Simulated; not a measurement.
# GaP (SC16): the structure under pressure, part 2 of 3

Aim: for GaP (SC16), follow the structure under pressure.

DFT r2SCAN, scalar-relativistic, plane waves, PAW.

### 3 Cell and atoms relaxed at 17 GPa

It takes the final geometry of step 2.

input.yaml reads:

```yaml
crystal:
  lattice:
    - [6.3023988809, 0.0, 0.0]
    - [0.0, 6.3023988809, 0.0]
    - [0.0, 0.0, 6.3023988809]
  atoms:
    - { symbol: Ga, position: [0.1533558089, 0.1533558089, 0.1533558089] }
    - { symbol: Ga, position: [0.8466441911, 0.8466441911, 0.8466441911] }
    - { symbol: Ga, position: [0.3466441911, 0.8466441911, 0.6533558089] }
    - { symbol: Ga, position: [0.6533558089, 0.1533558089, 0.3466441911] }
    - { symbol: Ga, position: [0.6533558089, 0.3466441911, 0.8466441911] }
    - { symbol: Ga, position: [0.3466441911, 0.6533558089, 0.1533558089] }
    - { symbol: Ga, position: [0.8466441911, 0.6533558089, 0.3466441911] }
    - { symbol: Ga, position: [0.1533558089, 0.3466441911, 0.6533558089] }
    - { symbol: P, position: [0.6393595491, 0.6393595491, 0.6393595491] }
    - { symbol: P, position: [0.3606404509, 0.3606404509, 0.3606404509] }
    - { symbol: P, position: [0.8606404509, 0.3606404509, 0.1393595491] }
    - { symbol: P, position: [0.1393595491, 0.6393595491, 0.8606404509] }
    - { symbol: P, position: [0.1393595491, 0.8606404509, 0.3606404509] }
    - { symbol: P, position: [0.8606404509, 0.1393595491, 0.6393595491] }
    - { symbol: P, position: [0.3606404509, 0.1393595491, 0.8606404509] }
    - { symbol: P, position: [0.6393595491, 0.8606404509, 0.1393595491] }
scf:
  occupations: { method: gaussian, width: 0.03 }
output:
  forces: true
  stress: true
  eigenvalues: true
hamiltonian:
  xc: r2scan
basis:
  ecutwfc: 500
kpoints:
  mp_grid: { grid: [6, 6, 6] }
relax:
  f_tol: 0.005
  max_steps: 60
  cell: { stress_tol: 0.05, p_target: 17 }
```

On the command line:

```console
$ dft run input.yaml --threads 4 --pin off --max-ram 10240MiB --backend cpu --events-out ev --progress --plain --runs-dir out
```

What it wrote:

```text
Warning: RAYON_NUM_THREADS=4 ignored (pool sized by the plan → 4); use --threads N
[... 10 set-up lines as earlier in the session ...]
Crystal: 16 atoms, lattice volume = 250.333 Å³
Basis set: ecut = 500 eV, 6403 PW (Γ), exchange–correlation on 192×192×192 points (64 copies of the dense FFT grid, shifted against one another)
Bands: 88, of which v1, the nominal top of the filled ones, is band 72 counted from 1 (71 counted from 0)
[... 1 set-up line as earlier in the session ...]
Space group: Pa-3 (ITA 205), of the structure as read, at distance tolerance 6.3e-5 Å
k-points: 24 of 216
[... 10 set-up lines as earlier in the session ...]
SCF iter   1: F=—  HF=-36397.768712 eV  |F-HF|=—  |Δ(HF+E_count)|=         —  Δρ=1.01e-2  dr2=1.44e-1  dr2_τ=1.16e-1  ethr=1.77e-3  ⟨swp⟩=8.8  Hψ=10233  notcnv=0  defer=24
preconditioner: auto → Resta (q_TF=auto, 2.488 Å⁻¹)  ε∞=4.4  [insulator: Δε(μ)=0.514 eV  Ē_g=15.195 eV  σ=0.030 eV  W_gap=1.00  n_scr=80 (ndim 8)  ℏωp=28.2 eV  f_vac=0.000  D(μ)=0.00/eV (n_scr^D=0)  ε∞_Penn≈4.4]
SCF iter   2: F=—  HF=-36398.001170 eV  |F-HF|=—  |Δ(HF+E_count)|=   2.32e-1  Δρ=3.09e-3  dr2=1.76e-2  dr2_τ=8.95e-4  ethr=1.00e-4  ⟨swp⟩=3.0  Hψ=4424  notcnv=0  defer=259
SCF iter   3: F=—  HF=-36397.995932 eV  |F-HF|=—  |Δ(HF+E_count)|=   5.24e-3  Δρ=2.57e-3  dr2=1.03e-2  dr2_τ=1.44e-4  ethr=1.22e-5  ⟨swp⟩=2.0  Hψ=3706  notcnv=0  defer=259
SCF iter   4: F=—  HF=-36397.996807 eV  |F-HF|=—  |Δ(HF+E_count)|=   8.75e-4  Δρ=3.61e-4  dr2=3.31e-4  dr2_τ=1.10e-5  ethr=7.15e-6  ⟨swp⟩=2.8  Hψ=3483  notcnv=0  defer=259
SCF iter   5: F=—  HF=-36397.996892 eV  |F-HF|=—  |Δ(HF+E_count)|=   8.52e-5  Δρ=1.19e-4  dr2=3.49e-5  dr2_τ=9.04e-7  ethr=2.30e-7  ⟨swp⟩=2.8  Hψ=4062  notcnv=0  defer=259
SCF iter   6: F=—  HF=-36397.996895 eV  |F-HF|=—  |Δ(HF+E_count)|=   2.43e-6  Δρ=2.19e-5  dr2=1.19e-6  dr2_τ=3.12e-8  ethr=2.42e-8  ⟨swp⟩=2.0  Hψ=3581  notcnv=0  defer=259
SCF iter   7: F=-36397.996895 eV  HF=-36397.996895 eV  |F-HF|=1.19e-8  |Δ(HF+E_count)|=   6.30e-7  Δρ=3.60e-6  dr2=3.45e-8  dr2_τ=5.22e-10  ethr=6.94e-11  ⟨swp⟩=11.3  Hψ=11766  notcnv=0
SCF 1 converged in 7 iterations: F = -36397.996895 eV  dr2 = 3.45e-8
relax step   1: F+E_penalty+E_count = -36397.99689538 eV  Δ(F+E_penalty+E_count) = +0.000e0 eV  max|allowed force component| = 1.479e-3 eV/Å  Δτ_max = 0.0000 Å  P = +21.985 GPa  Ω = 250.333 Å³  (7 SCF iters, dr2 threshold 1.00e-7 eV, accepted)
Crystal: 16 atoms, lattice volume = 257.729 Å³
Basis set: ecut = 500 eV, 6619 PW (Γ), exchange–correlation on 192×192×192 points (64 copies of the dense FFT grid, shifted against one another)
Initial density: handed on by an earlier stage of this run
Initial wavefunctions: those handed on with the density
iter 1 solved again at ethr=3.85e-6 eV; its pass at ethr=3.10e-3 eV (dr2=5.54e-3 eV) is discarded
SCF iter   1: F=—  HF=-36398.840455 eV  |F-HF|=—  |Δ(HF+E_count)|=         —  Δρ=1.80e-3  dr2=5.57e-3  dr2_τ=1.41e-2  ethr=3.85e-6  ⟨swp⟩=4.2  Hψ=10779  notcnv=0
preconditioner: auto → Resta (q_TF=auto, 2.476 Å⁻¹)  ε∞=4.4  [insulator: Δε(μ)=0.573 eV  Ē_g=14.953 eV  σ=0.030 eV  W_gap=1.00  n_scr=80 (ndim 8)  ℏωp=27.8 eV  f_vac=0.000  D(μ)=0.00/eV (n_scr^D=0)  ε∞_Penn≈4.4]
SCF iter   2: F=—  HF=-36398.897408 eV  |F-HF|=—  |Δ(HF+E_count)|=   5.70e-2  Δρ=1.20e-3  dr2=4.53e-3  dr2_τ=6.35e-5  ethr=3.85e-6  ⟨swp⟩=2.1  Hψ=4205  notcnv=0
SCF iter   3: F=—  HF=-36398.896742 eV  |F-HF|=—  |Δ(HF+E_count)|=   6.66e-4  Δρ=4.56e-4  dr2=5.28e-4  dr2_τ=1.06e-5  ethr=3.15e-6  ⟨swp⟩=2.0  Hψ=2752  notcnv=0
SCF iter   4: F=—  HF=-36398.896821 eV  |F-HF|=—  |Δ(HF+E_count)|=   7.93e-5  Δρ=1.01e-4  dr2=1.64e-5  dr2_τ=2.73e-7  ethr=3.67e-7  ⟨swp⟩=3.0  Hψ=3946  notcnv=0
SCF iter   5: F=—  HF=-36398.896831 eV  |F-HF|=—  |Δ(HF+E_count)|=   9.59e-6  Δρ=6.63e-5  dr2=1.32e-5  dr2_τ=1.58e-7  ethr=1.14e-8  ⟨swp⟩=2.0  Hψ=3840  notcnv=0
SCF iter   6: F=-36398.896819 eV  HF=-36398.896820 eV  |F-HF|=2.96e-7  |Δ(HF+E_count)|=   1.13e-5  Δρ=2.69e-5  dr2=1.53e-6  dr2_τ=1.84e-8  ethr=1.11e-9  ⟨swp⟩=8.0  Hψ=12518  notcnv=0
the search or the solves at the SCF's close seem to have found levels that the self-consistency loop had missed (the run counts 1). By its estimate they hold under 1e-12 electrons; where the run keeps them, the occupations were computed again with them
SCF 2 converged in 6 iterations: F = -36398.896819 eV  dr2 = 1.53e-6
relax step   2: F+E_penalty+E_count = -36398.89681934 eV  Δ(F+E_penalty+E_count) = -8.999e-1 eV  max|allowed force component| = 1.946e-2 eV/Å  Δτ_max = 0.0112 Å  P = +17.208 GPa  Ω = 257.729 Å³  energy of the carried Pulay correction = -2.610e-3 eV  (6 SCF iters, dr2 threshold 1.60e-6 eV, accepted)
Crystal: 16 atoms, lattice volume = 258.125 Å³
iter 1 solved again at ethr=2.20e-7 eV; its pass at ethr=3.10e-3 eV (dr2=3.17e-4 eV) is discarded
SCF iter   1: F=—  HF=-36398.938202 eV  |F-HF|=—  |Δ(HF+E_count)|=         —  Δρ=4.74e-4  dr2=2.87e-4  dr2_τ=7.82e-4  ethr=2.20e-7  ⟨swp⟩=2.9  Hψ=8796  notcnv=0
preconditioner: auto → Resta (q_TF=auto, 2.475 Å⁻¹)  ε∞=4.4  [insulator: Δε(μ)=0.586 eV  Ē_g=14.934 eV  σ=0.030 eV  W_gap=1.00  n_scr=80 (ndim 8)  ℏωp=27.7 eV  f_vac=0.000  D(μ)=0.00/eV (n_scr^D=0)  ε∞_Penn≈4.4]
SCF iter   2: F=—  HF=-36398.939709 eV  |F-HF|=—  |Δ(HF+E_count)|=   1.51e-3  Δρ=2.73e-4  dr2=6.28e-5  dr2_τ=9.98e-7  ethr=2.00e-7  ⟨swp⟩=2.0  Hψ=3837  notcnv=0
SCF iter   3: F=—  HF=-36398.939681 eV  |F-HF|=—  |Δ(HF+E_count)|=   2.79e-5  Δρ=1.19e-4  dr2=1.50e-5  dr2_τ=1.20e-7  ethr=4.36e-8  ⟨swp⟩=2.0  Hψ=2309  notcnv=0
SCF iter   4: F=—  HF=-36398.939688 eV  |F-HF|=—  |Δ(HF+E_count)|=   7.24e-6  Δρ=1.55e-5  dr2=4.64e-7  dr2_τ=1.10e-8  ethr=1.04e-8  ⟨swp⟩=3.0  Hψ=4124  notcnv=0
SCF iter   5: F=—  HF=-36398.939688 eV  |F-HF|=—  |Δ(HF+E_count)|=   3.58e-8  Δρ=8.39e-6  dr2=1.26e-7  dr2_τ=1.91e-9  ethr=7.52e-11  ⟨swp⟩=9.0  Hψ=11532  notcnv=0
SCF iter   6: F=-36398.939688 eV  HF=-36398.939688 eV  |F-HF|=8.15e-9  |Δ(HF+E_count)|=   6.94e-8  Δρ=2.09e-6  dr2=1.30e-8  dr2_τ=2.50e-10  ethr=7.52e-11  ⟨swp⟩=4.5  Hψ=7427  notcnv=0
SCF 3 converged in 6 iterations: F = -36398.939688 eV  dr2 = 1.30e-8
relax step   3: F+E_penalty+E_count = -36398.93968778 eV  Δ(F+E_penalty+E_count) = -4.287e-2 eV  max|allowed force component| = 1.016e-2 eV/Å  Δτ_max = 0.0042 Å  P = +16.997 GPa  Ω = 258.125 Å³  energy of the carried Pulay correction = -2.748e-3 eV  (6 SCF iters, dr2 threshold 1.08e-7 eV, accepted)
[... 10 lines left out ...]
relax step   4: F+E_penalty+E_count = -36398.94617910 eV  Δ(F+E_penalty+E_count) = -6.491e-3 eV  max|allowed force component| = 1.974e-3 eV/Å  Δτ_max = 0.0031 Å  P = +16.984 GPa  Ω = 258.185 Å³  energy of the carried Pulay correction = -2.769e-3 eV  (6 SCF iters, dr2 threshold 6.46e-9 eV, accepted)
Initial wavefunctions: pseudopotential atomic-orbital guess (no wavefunctions were taken with the density)
iter 1 solved again at ethr=1.20e-7 eV; its pass at ethr=3.10e-3 eV (dr2=1.73e-4 eV) is discarded
SCF iter   1: F=—  HF=-36398.948585 eV  |F-HF|=—  |Δ(HF+E_count)|=         —  Δρ=1.58e-4  dr2=2.96e-6  dr2_τ=1.17e-6  ethr=1.20e-7  ⟨swp⟩=4.6  Hψ=16014  notcnv=0
preconditioner: auto → Resta (q_TF=auto, 2.475 Å⁻¹)  ε∞=4.4  [insulator: Δε(μ)=0.585 eV  Ē_g=14.933 eV  σ=0.030 eV  W_gap=1.00  n_scr=80 (ndim 8)  ℏωp=27.7 eV  f_vac=0.000  D(μ)=0.00/eV (n_scr^D=0)  ε∞_Penn≈4.4]
SCF iter   2: F=—  HF=-36398.949060 eV  |F-HF|=—  |Δ(HF+E_count)|=   4.75e-4  Δρ=8.55e-5  dr2=2.07e-6  dr2_τ=2.73e-6  ethr=2.06e-9  ⟨swp⟩=2.8  Hψ=4043  notcnv=0
SCF iter   3: F=—  HF=-36398.949174 eV  |F-HF|=—  |Δ(HF+E_count)|=   1.14e-4  Δρ=1.61e-5  dr2=5.69e-8  dr2_τ=1.14e-7  ethr=1.43e-9  ⟨swp⟩=2.0  Hψ=3840  notcnv=0
SCF iter   4: F=—  HF=-36398.949179 eV  |F-HF|=—  |Δ(HF+E_count)|=   4.41e-6  Δρ=3.24e-6  dr2=1.06e-8  dr2_τ=2.86e-9  ethr=3.95e-11  ⟨swp⟩=2.7  Hψ=3948  notcnv=0
SCF iter   5: F=—  HF=-36398.949179 eV  |F-HF|=—  |Δ(HF+E_count)|=   1.12e-7  Δρ=1.06e-6  dr2=1.69e-9  dr2_τ=2.93e-10  ethr=7.39e-12  ⟨swp⟩=2.2  Hψ=3860  notcnv=0
SCF iter   6: F=—  HF=-36398.949179 eV  |F-HF|=—  |Δ(HF+E_count)|=  5.17e-10  Δρ=5.01e-7  dr2=1.72e-10  dr2_τ=7.55e-11  ethr=1.18e-12  ⟨swp⟩=2.4  Hψ=2988  notcnv=0
SCF iter   7: F=-36398.949179 eV  HF=-36398.949179 eV  |F-HF|=8.73e-11  |Δ(HF+E_count)|=   2.83e-9  Δρ=6.99e-8  dr2=1.80e-12  dr2_τ=2.03e-12  ethr=1.00e-12  ⟨swp⟩=6.8  Hψ=8789  notcnv=0
SCF 5 converged in 7 iterations: F = -36398.949179 eV  dr2 = 1.80e-12
relax step   5: F+E_penalty+E_count = -36398.94917862 eV  Δ(F+E_penalty+E_count) = -3.000e-3 eV  max|allowed force component| = 1.976e-3 eV/Å  Δτ_max = 0.0000 Å  P = +16.991 GPa  Ω = 258.185 Å³  stress off target by 8.90e-3 GPa  SCF on the basis re-selected at this cell (its energy is not comparable with the rows above)  (7 SCF iters)
basis re-selected at this cell: Δ(F+E_penalty+E_count) = -3.000e-3 eV, ΔP = +0.007 GPa vs the last step (what re-selecting the basis moved, of the pressure what is left beyond the Pulay correction that the steps carried, after the strain that the cell walked since its last selection, with what the two solves' SCF thresholds leave and, on support functions, any second-order correction that the steps lacked; it is no measure of the basis error at this ecutwfc). This SCF's stress stands 8.90e-3 GPa from its target on what of the cell is left free (relax.cell.stress_tol is 5.00e-2 GPa) and its largest allowed force component is 1.98e-3 eV/Å (relax.f_tol is 5.00e-3 eV/Å): within both
SCF converged after 7 iterations
Free energy (F): -36398.949179 eV
Harris-Foulkes:  -36398.949179 eV  (|F-HF|=8.73e-11)
Internal energy: -36398.949179 eV  (E = F + TS)
E sigma→0 (E₀):  -36398.949179 eV
Fermi energy:    10.882861 eV
--- Per-component energies (eV) ---
  E_band       = -148.041036
  E_kinetic    = 1523.215912
  E_local      = -15961.006094  (includes V_loc(G=0)·N_el)
  E_nonlocal   = 3681.878717
  E_hartree    = 7514.604030
  E_xc         = -987.686057
  E_vxc        = -1025.604099  (∫ρ·V_xc dr)
  E_paw        = -20628.372525  (= ΣΔE_a)
  E_vpaw       = -3444.405528  (= ΣTr[D̂ρ^β])
  E_aug_tail   = -0.000301  (compensation charges beyond the density's cutoff)
  E_vtau       = 48.672376  (kinetic-family band-sum trace: ∫τ·v_τ [+ j·A + Jᵃ·Aᵃ] dr)
  E_ewald      = -11535.631563
  E_core_change = -5.951296  (= ΣΔE_core)
  E_smearing   = -0.000000  (= −TS)
  E_closure    = -0.000000  (closes the sum)
  Σ components = -36398.949179   (vs F -36398.949179, Δ=0.00e0)
--- Forces (eV/Å), atoms counted from 1 ---
  atom   1  Ga     0.00179458     0.00179458     0.00179458
  atom   2  Ga    -0.00179458    -0.00179458    -0.00179458
  atom   3  Ga    -0.00179458    -0.00179458     0.00179458
  atom   4  Ga     0.00179458     0.00179458    -0.00179458
  atom   5  Ga     0.00179458    -0.00179458    -0.00179458
  atom   6  Ga    -0.00179458     0.00179458     0.00179458
  atom   7  Ga    -0.00179458     0.00179458    -0.00179458
  atom   8  Ga     0.00179458    -0.00179458     0.00179458
  atom   9  P      0.00197642     0.00197642     0.00197642
  atom  10  P     -0.00197642    -0.00197642    -0.00197642
  atom  11  P     -0.00197642    -0.00197642     0.00197642
  atom  12  P      0.00197642     0.00197642    -0.00197642
  atom  13  P      0.00197642    -0.00197642    -0.00197642
  atom  14  P     -0.00197642     0.00197642     0.00197642
  atom  15  P     -0.00197642     0.00197642    -0.00197642
  atom  16  P      0.00197642    -0.00197642     0.00197642
  max |Σ_I F_I| component: 4.08e-17 eV/Å
--- Stress (GPa, compression-positive) ---
       16.991104      -0.000000       0.000000
       -0.000000      16.991104       0.000000
        0.000000       0.000000      16.991104
  P = ⅓ Tr σ = 16.9911 GPa (169.911 kbar)
--- Band table (eV; the first three rows and the last of 24) ---
  k-point 0: bands = ["-5.4789", "-5.4789", "-5.4789", "-5.4785", "-5.4036", "-5.4036", "-5.4036", "-5.2744", "-5.2709", "-5.2709", "-5.2709", "-5.2527", "-5.2527", "-5.2527", "-5.2463", "-5.2463", "-5.2414", "-5.2414", "-5.2414", "-5.2147", "-5.2147", "-5.2147", "-5.1988", "-5.1988", "-5.1827", "-5.1827", "-5.1827", "-5.1507", "-5.1507", "-5.1507", "-5.1421", "-5.1421", "-5.1365", "-5.1365", "-5.1365", "-5.1299", "-5.1299", "-5.1127", "-5.1127", "-5.1127", "-4.5248", "-1.7025", "-1.7025", "-1.7025", "-0.8234", "-0.8234", "-0.8234", "0.0966", "2.2314", "2.2314", "2.2314", "3.2933", "3.2933", "3.2933", "4.8381", "4.8381", "5.4657", "5.7968", "5.7968", "5.7968", "6.4852", "6.4852", "6.4852", "7.3920", "7.3920", "7.3920", "8.2590", "8.6149", "8.6149", "10.5896", "10.5896", "10.5896", "11.1745", "13.5406", "13.5406", "13.5406", "14.0160", "14.3006", "14.3006", "14.3006", "14.5565", "14.5565", "14.5565", "14.7152", "14.7152", "14.7152", "15.4621", "16.3870"]
  k-point 1: bands = ["-5.4874", "-5.4829", "-5.4779", "-5.4686", "-5.4158", "-5.4099", "-5.3959", "-5.2864", "-5.2730", "-5.2712", "-5.2632", "-5.2532", "-5.2517", "-5.2513", "-5.2505", "-5.2458", "-5.2438", "-5.2388", "-5.2331", "-5.2150", "-5.2137", "-5.2126", "-5.2036", "-5.1994", "-5.1831", "-5.1801", "-5.1800", "-5.1645", "-5.1493", "-5.1492", "-5.1439", "-5.1390", "-5.1376", "-5.1363", "-5.1310", "-5.1300", "-5.1297", "-5.1160", "-5.1087", "-5.1074", "-4.4168", "-2.2179", "-1.6343", "-1.6150", "-0.8396", "-0.7696", "-0.5454", "-0.0067", "2.1090", "2.1536", "2.2569", "3.0986", "3.3287", "3.8326", "4.5605", "4.8904", "5.2560", "5.8469", "5.9019", "6.1729", "6.3288", "6.3875", "6.9253", "7.1876", "7.7831", "7.7921", "8.0389", "8.6009", "8.6475", "9.9521", "10.3457", "10.4339", "11.4337", "13.0078", "13.2550", "13.4834", "13.6567", "13.9078", "14.0794", "14.1350", "14.2763", "14.4891", "14.5122", "15.3015", "15.3712", "15.4313", "15.7505", "15.8054"]
  k-point 2: bands = ["-5.4937", "-5.4907", "-5.4727", "-5.4563", "-5.4396", "-5.4247", "-5.3755", "-5.3151", "-5.2743", "-5.2673", "-5.2626", "-5.2527", "-5.2527", "-5.2491", "-5.2476", "-5.2474", "-5.2432", "-5.2346", "-5.2226", "-5.2158", "-5.2140", "-5.2130", "-5.2094", "-5.2021", "-5.1818", "-5.1758", "-5.1737", "-5.1721", "-5.1490", "-5.1457", "-5.1453", "-5.1426", "-5.1355", "-5.1344", "-5.1328", "-5.1311", "-5.1251", "-5.1218", "-5.1019", "-5.0999", "-4.1068", "-2.9663", "-1.4416", "-1.3622", "-0.9389", "-0.6266", "-0.6018", "-0.2290", "1.9450", "2.1705", "2.5657", "3.0060", "3.3747", "3.9614", "4.6091", "4.7737", "5.2715", "5.6445", "6.1636", "6.1722", "6.5338", "6.8840", "7.1874", "7.2908", "7.9512", "8.1355", "8.3194", "8.5363", "8.7700", "9.2394", "9.6574", "10.0557", "11.9164", "11.9585", "12.4272", "12.9459", "13.2524", "13.8493", "13.8978", "14.0315", "14.5469", "14.5811", "14.7996", "15.0242", "15.3422", "15.3777", "15.8303", "15.8672"]
  k-point 23: bands = ["-5.4712", "-5.4712", "-5.4712", "-5.4712", "-5.4396", "-5.4396", "-5.4396", "-5.4396", "-5.2542", "-5.2542", "-5.2542", "-5.2542", "-5.2430", "-5.2430", "-5.2430", "-5.2430", "-5.2349", "-5.2349", "-5.2349", "-5.2349", "-5.2070", "-5.2070", "-5.2070", "-5.2070", "-5.1561", "-5.1561", "-5.1561", "-5.1561", "-5.1543", "-5.1543", "-5.1543", "-5.1543", "-5.1177", "-5.1177", "-5.1177", "-5.1177", "-5.1169", "-5.1169", "-5.1169", "-5.1169", "-2.1648", "-2.1648", "-2.1648", "-2.1648", "-1.7312", "-1.7312", "-1.7312", "-1.7312", "3.9725", "3.9725", "3.9725", "3.9725", "4.7202", "4.7202", "4.7202", "4.7202", "6.5669", "6.5669", "6.5669", "6.5669", "6.9488", "6.9488", "6.9488", "6.9488", "7.0353", "7.0353", "7.0353", "7.0353", "7.5874", "7.5874", "7.5874", "7.5874", "13.0304", "13.0304", "13.0304", "13.0304", "14.1110", "14.1110", "14.1110", "14.1110", "14.2601", "14.2601", "14.2601", "14.2601", "14.9903", "14.9903", "14.9903", "14.9903"]
--- Relaxed structure (4 steps of the walk, 4 accepted, 1 SCFs on fresh bases) ---
  F+E_penalty+E_count = -36398.94917862 eV   max|allowed force component| = 1.976e-3 eV/Å   (the final SCF, on the basis selected at the relaxed cell)
  cell:  # Å, volume = 258.1852 Å³
    - [6.367619850645072, -5.6493945035358916e-33, 0.0]
    - [-5.1358131850326285e-33, 6.367619850645072, 0.0]
    - [-5.135813185032629e-34, 0.0, 6.367619850645072]
  atoms:
    - { symbol: Ga, position: [0.15392899595871462, 0.15392899595871462, 0.15392899595871462] }
    - { symbol: Ga, position: [0.8460710040412854, 0.8460710040412854, 0.8460710040412854] }
    - { symbol: Ga, position: [0.3460710040412853, 0.8460710040412854, 0.6539289959587142] }
    - { symbol: Ga, position: [0.6539289959587142, 0.15392899595871462, 0.3460710040412853] }
    - { symbol: Ga, position: [0.6539289959587142, 0.3460710040412853, 0.8460710040412854] }
    - { symbol: Ga, position: [0.3460710040412853, 0.6539289959587142, 0.15392899595871462] }
    - { symbol: Ga, position: [0.8460710040412854, 0.6539289959587142, 0.3460710040412853] }
    - { symbol: Ga, position: [0.15392899595871462, 0.3460710040412853, 0.6539289959587142] }
    - { symbol: P, position: [0.6399986776498808, 0.6399986776498808, 0.6399986776498808] }
    - { symbol: P, position: [0.36000132235011906, 0.36000132235011906, 0.36000132235011906] }
    - { symbol: P, position: [0.8600013223501191, 0.36000132235011906, 0.13999867764988086] }
    - { symbol: P, position: [0.13999867764988086, 0.6399986776498808, 0.8600013223501191] }
    - { symbol: P, position: [0.13999867764988086, 0.8600013223501191, 0.36000132235011906] }
    - { symbol: P, position: [0.8600013223501191, 0.13999867764988086, 0.6399986776498808] }
    - { symbol: P, position: [0.36000132235011906, 0.13999867764988086, 0.8600013223501191] }
    - { symbol: P, position: [0.6399986776498808, 0.8600013223501191, 0.13999867764988086] }
```

Run time: 2 min. Hardware: 4 threads of Intel Xeon Platinum 8259CL at 2.50GHz (Skylake/Cascade Lake), shared host; peak memory 1.7 GiB.

The steps of the relaxation:

| step | E - E(step 1) (eV/cell) | largest force component (eV/Å) | pressure (GPa) | volume (Å³) |
| --- | --- | --- | --- | --- |
| 1 | 0.0000 | 0.0015 | 21.99 | 250.33 |
| 2 | -0.8999 | 0.0195 | 17.21 | 257.73 |
| 3 | -0.9428 | 0.0102 | 17.00 | 258.13 |
| 4 | -0.9493 | 0.0020 | 16.98 | 258.19 |
| 5 | -0.9523 | 0.0020 | 16.99 | 258.19 |

Step 1 is the start. Step 5 repeats the geometry before it on a plane-wave basis chosen anew for that cell, so its energy need not be comparable with the rows above.

«Before» is this run's own start.

|  | before | after | change |
| --- | --- | --- | --- |
| a (Å) | 6.302 | 6.368 | +1.0 % |
| b (Å) | 6.302 | 6.368 | +1.0 % |
| c (Å) | 6.302 | 6.368 | +1.0 % |
| volume (Å³/atom) | 15.65 | 16.14 | +3.1 % |
| shortest distance (Å) | 2.262 | 2.273 | +0.5 % |
| space group (0.01 Å) | Pa-3 | Pa-3 | same |

The run keeps the 24 symmetry operations of the start, so it could not have lowered the symmetry.

(Part 2 of 3 ends here.)
